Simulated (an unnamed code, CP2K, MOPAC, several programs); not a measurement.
Energy against volume for CsI (rocksalt), at fixed shape and fractional coordinates, computed by several methods (PBE and r2SCAN, where shown, with plane waves in the unnamed code); the cell shown is that of r2SCAN. It is cubic, Fm-3m (No. 225); conventional cell a = 7.786 Å, 59.01 Å³ an atom. Cs has 6 I at 3.89 Å; I has 6 Cs at 3.89 Å. Values at 0 K without nuclear motion; spin polarisation is off, and the phase may be a hypothetical one. Energies count from each curve's lowest point; fits are third-order Birch-Murnaghan.

```cif
data_structure
_symmetry_space_group_name_H-M 'Fm-3m'
_symmetry_Int_Tables_number 225
_cell_length_a 7.7864
_cell_length_b 7.7864
_cell_length_c 7.7864
_cell_angle_alpha 90.000
_cell_angle_beta 90.000
_cell_angle_gamma 90.000
_cell_volume 472.08
loop_
_atom_site_label
_atom_site_type_symbol
_atom_site_symmetry_multiplicity
_atom_site_Wyckoff_symbol
_atom_site_fract_x
_atom_site_fract_y
_atom_site_fract_z
_atom_site_occupancy
Cs1 Cs 4 a 0.00000 0.00000 0.00000 1
I1 I 4 b 0.50000 0.00000 0.00000 1
```

PBE/SZV (CP2K), on the shape of the cell shown:
```tsv
V (Å³/atom)	E (meV/atom)
51.929	104.92
55.469	46.36
59.010	14.10
62.550	0.42
66.091	0.00
```
The lowest point is an end point, so the minimum isn't bracketed.

PBE, on the shape of its own relaxed cell:
```csv
V (Å³/atom),E (meV/atom)
56.665,7.48
58.474,2.02
60.282,0.00
62.091,0.86
63.899,4.11
```
V₀ = 60.60 Å³ an atom and B₀ = 8 GPa.

light PBE (260 eV, its own mesh), on the shape of the cell shown:

| V (Å³/atom) | E (meV/atom) |
| --- | --- |
| 54.289 | 23.63 |
| 56.649 | 40.27 |
| 59.010 | 0.00 |
| 61.370 | 10.51 |
| 63.731 | 17.92 |
| 66.091 | 24.86 |

The points scatter about a smooth fit, as a low cutoff and a light mesh can make them, so no fit is quoted.

Problem. r2SCAN, on the shape of its own relaxed cell, gives
```
V (Å³/atom)  E (meV/atom)
     55.469          7.36
     57.239          1.75
     59.010          0.00
     60.780          1.44
     62.550          5.53
```
What equilibrium volume and bulk modulus follow?

Solution. V₀ = 59.04 Å³ an atom and B₀ = 10 GPa.

PM7 (MOPAC), on the shape of the cell shown, as a cluster of 8 atoms at the zone centre:

| V (Å³/atom) | E (meV/atom) |
| --- | --- |
| 51.929 | 305.04 |
| 55.469 | 188.62 |
| 59.010 | 96.60 |
| 62.550 | 31.30 |
| 66.091 | 0.00 |

The lowest point is an end point, so the minimum isn't bracketed.

Wall time of the runs, where recorded: PBE single point in the unnamed code (11 runs, 2 atoms), 0.32 to 0.97 s each on 2 threads; r2SCAN single point in the unnamed code (5 runs, 2 atoms), 2.5 to 2.8 s each on 2 threads. They ran on Arm Neoverse V2. The times give a sense of scale. The hosts were shared, and the unnamed code was a development build.
